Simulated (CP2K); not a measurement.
# CH7BOSi (SMILES CBO[SiH3]): AM1

What is the vertical electron affinity of CH7BOSi at AM1? 

The calculation is run with CP2K 2026.2.

1 further run of the same task is left out (it didn't finish).

### Step 1. The molecule

The species is CH7BOSi (11 atoms), meant as a singlet with charge 0. As SMILES, `CBO[SiH3]`. The shape is that of a GFN2-xTB optimisation. This is one conformer, not always the lowest.

Bond lengths: C1–B2 1.587 Å, B2–O3 1.319 Å, O3–Si4 1.612 Å, C1–H5 1.087 Å, C1–H6 1.089 Å, C1–H7 1.089 Å, B2–H8 1.181 Å, Si4–H9 1.462 Å, Si4–H10 1.462 Å, Si4–H11 1.467 Å. Some angles: C1–B2–O3 122.2°, B2–O3–Si4 156.3°, C1–B2–H8 120.4°, O3–B2–H8 117.4°, B2–C1–H5 112.9°, B2–C1–H6 110.4°, B2–C1–H7 111.0°, O3–Si4–H9 104.1°, O3–Si4–H10 104.3°, O3–Si4–H11 112.8°.

### Step 2. A single-point energy at AM1

Contents of molecule.inp:

```
&global
 project molecule
 run_type ENERGY
 print_level MEDIUM
&end global
&force_eval
 method QUICKSTEP
 &dft
  &qs
   method AM1
   eps_default 1.0E-10
   &se
    &coulomb
     cutoff [angstrom] 50
     rc_range [angstrom] 0
    &end coulomb
    &exchange
     cutoff [angstrom] 50
     rc_range [angstrom] 0
    &end exchange
   &end se
  &end qs
  # cluster boundary conditions
  &poisson
   periodic NONE
   poisson_solver ANALYTIC
  &end poisson
  &scf
   scf_guess ATOMIC
   eps_scf 1.0E-06
   max_scf 30
   &ot
    minimizer DIIS
    preconditioner FULL_SINGLE_INVERSE
   &end ot
   &outer_scf
    eps_scf 1.0E-06
    max_scf 8
   &end outer_scf
  &end scf
  &print
   &moments
    periodic F
    reference COM
    max_moment 1
   &end moments
   &mo_cubes
    nlumo 1
    nhomo -1
    write_cube F
   &end mo_cubes
   &hirshfeld OFF
   &end hirshfeld
  &end print
 &end dft
 &subsys
  &cell
   abc 10.3 12.9 12.4
   periodic NONE
  &end cell
  &coord
   C      5.428600     8.246750     5.557590
   B      5.081390     6.766770     5.100720
   O      5.100160     5.749260     5.939220
   Si     5.297070     5.007790     7.356910
   H      5.716160     8.309850     6.604000
   H      4.572670     8.901960     5.404770
   H      6.237640     8.660400     4.958250
   H      4.788300     6.540870     3.978690
   H      6.320750     3.998040     7.091870
   H      3.979250     4.451980     7.658400
   H      5.729380     5.920130     8.421310
  &end coord
 &end subsys
&end force_eval
```

Command:

```bash
$ OMP_NUM_THREADS=1 cp2k.psmp -i molecule.inp -o molecule.out
```

The log of the run:

```text
CP2K| version string:                                       CP2K version 2026.2
[...]
 GLOBAL| Method name                                                        CP2K
[...]
 GLOBAL| Run type                                                         ENERGY
[...]
                             - Atoms:                                         11
[...]
                             - Spherical basis functions:                     23
[...]
 Number of electrons:                                                         24
[...]
     1 OT DIIS     0.80E-01    0.0     0.31022327       -21.2676581024 -2.13E+01
[...]
    15 OT DIIS     0.80E-01    0.0     0.00000089       -25.6946765066 -1.06E-10
  *** SCF run converged in    15 steps ***
  Core-core repulsion energy [eV]:                           1409.53073226955667
  Core Hamiltonian energy [eV]:                             -1087.63630093586926
  Two-electron integral energy [eV]:                        -2042.16427365053437
  Electronic energy [eV]:                                   -2108.71843776113656
  Total energy [eV]:                                         -699.18770549157966
  Atomic reference energy [eV]:                               695.80276169177750
  Heat of formation [kcal/mol]:                               -78.05866458820127
[...]
 SE_DIPOLE| Moment [Debye]         -0.19771924      -0.02151810      -0.89237963
 SE_DIPOLE| Derivative [a.u.]       0.00000000       0.00000000       0.00000000
 *** WARNING in qs_scf_post_se.F:140 :: Printing of MO cube files not ***
 *** implemented for Semi-Empirical method.                           ***
 ENERGY| Total FORCE_EVAL ( QS ) energy [hartree]            -25.694676506616467
[...]
```

It took 2.3 s on 1 thread of Intel Xeon Platinum 8259CL at 2.50GHz (Skylake/Cascade Lake), shared host; peak memory 0.19 GiB.

### Step 3. The doublet anion, same level

Contents of calc.inp:

```
&GLOBAL
    PROJECT_NAME calc
    RUN_TYPE ENERGY
    PRINT_LEVEL MEDIUM
&END

&FORCE_EVAL
    METHOD Quickstep
    &DFT
        CHARGE -1
        MULTIPLICITY 2
        UKS T
        &QS
            METHOD AM1
            EPS_DEFAULT 1.0E-10
            &SE
                &COULOMB
                    CUTOFF [angstrom] 50
                    RC_RANGE [angstrom] 0
                &END
                &EXCHANGE
                    CUTOFF [angstrom] 50
                    RC_RANGE [angstrom] 0
                &END
            &END
        &END
        &POISSON
            PERIODIC NONE
            POISSON_SOLVER ANALYTIC
        &END
        &SCF
            SCF_GUESS ATOMIC
            EPS_SCF 1.0E-06
            MAX_SCF 50
            &OT ON
                MINIMIZER DIIS
                PRECONDITIONER FULL_ALL
            &END
            &OUTER_SCF
                EPS_SCF 1.0E-06
                MAX_SCF 5
            &END
        &END
        &PRINT
            &MOMENTS
                PERIODIC F
                REFERENCE COM
                MAX_MOMENT 1
            &END
            &MO_CUBES
                NLUMO 1
                NHOMO -1
                WRITE_CUBE F
            &END
            &HIRSHFELD OFF
            &END
        &END
    &END
    # atoms, cell and kinds
    &SUBSYS
        &CELL
            ABC [angstrom] 10.3 12.9 12.4
            PERIODIC NONE
        &END
        &COORD
            C      5.428600     8.246750     5.557590
            B      5.081390     6.766770     5.100720
            O      5.100160     5.749260     5.939220
            Si     5.297070     5.007790     7.356910
            H      5.716160     8.309850     6.604000
            H      4.572670     8.901960     5.404770
            H      6.237640     8.660400     4.958250
            H      4.788300     6.540870     3.978690
            H      6.320750     3.998040     7.091870
            H      3.979250     4.451980     7.658400
            H      5.729380     5.920130     8.421310
        &END
    &END
&END
```

Command:

```bash
$ OMP_NUM_THREADS=1 cp2k.psmp -i calc.inp -o calc.out
```

The log of the run:

```text
CP2K| version string:                                       CP2K version 2026.2
[...]
 GLOBAL| Method name                                                        CP2K
[...]
 GLOBAL| Run type                                                         ENERGY
[...]
                             - Atoms:                                         11
[...]
                             - Spherical basis functions:                     23
[...]
 Number of electrons:                                                         13
[...]
     1 OT DIIS     0.15E+00    0.0     0.15246903       -21.3304779301 -2.13E+01
[...]
    20 OT DIIS     0.15E+00    0.0     0.00000036       -25.6800383845 -6.13E-10
  *** SCF run converged in    20 steps ***
  Core-core repulsion energy [eV]:                           1409.53073226955667
  Core Hamiltonian energy [eV]:                             -1101.31703002467179
  Two-electron integral energy [eV]:                        -2014.00616835073220
  Electronic energy [eV]:                                   -2108.32011420003801
  Total energy [eV]:                                         -698.78938193048111
  Atomic reference energy [eV]:                               695.80276169177750
  Heat of formation [kcal/mol]:                               -68.87310432714536
[...]
 SE_DIPOLE| Moment [Debye]         -0.28013428      -1.78985811       0.03012960
 SE_DIPOLE| Derivative [a.u.]       0.00000000       0.00000000       0.00000000
 *** WARNING in qs_scf_post_se.F:140 :: Printing of MO cube files not ***
 *** implemented for Semi-Empirical method.                           ***
 ENERGY| Total FORCE_EVAL ( QS ) energy [hartree]            -25.680038384454129
[...]
```

Run time: 3.6 s. Hardware: 1 thread of Intel Xeon Platinum 8259CL at 2.50GHz (Skylake/Cascade Lake), shared host; peak memory 0.19 GiB.

### Step 4. Outcome

At AM1:

| quantity | value |
| --- | --- |
| singlet CH7BOSi: total energy | -25.69468 Eh |
| singlet CH7BOSi: dipole moment | 0.91 D |
| singlet CH7BOSi: heat of formation | -78.1 kcal/mol |
| doublet anion: total energy | -25.68004 Eh |
| doublet anion: heat of formation | -68.9 kcal/mol |
| vertical electron affinity (to the doublet anion) | -0.398 eV |

**Reading.** The anion lies 0.40 eV (9.2 kcal/mol) above the neutral: the electron isn't bound at this level.
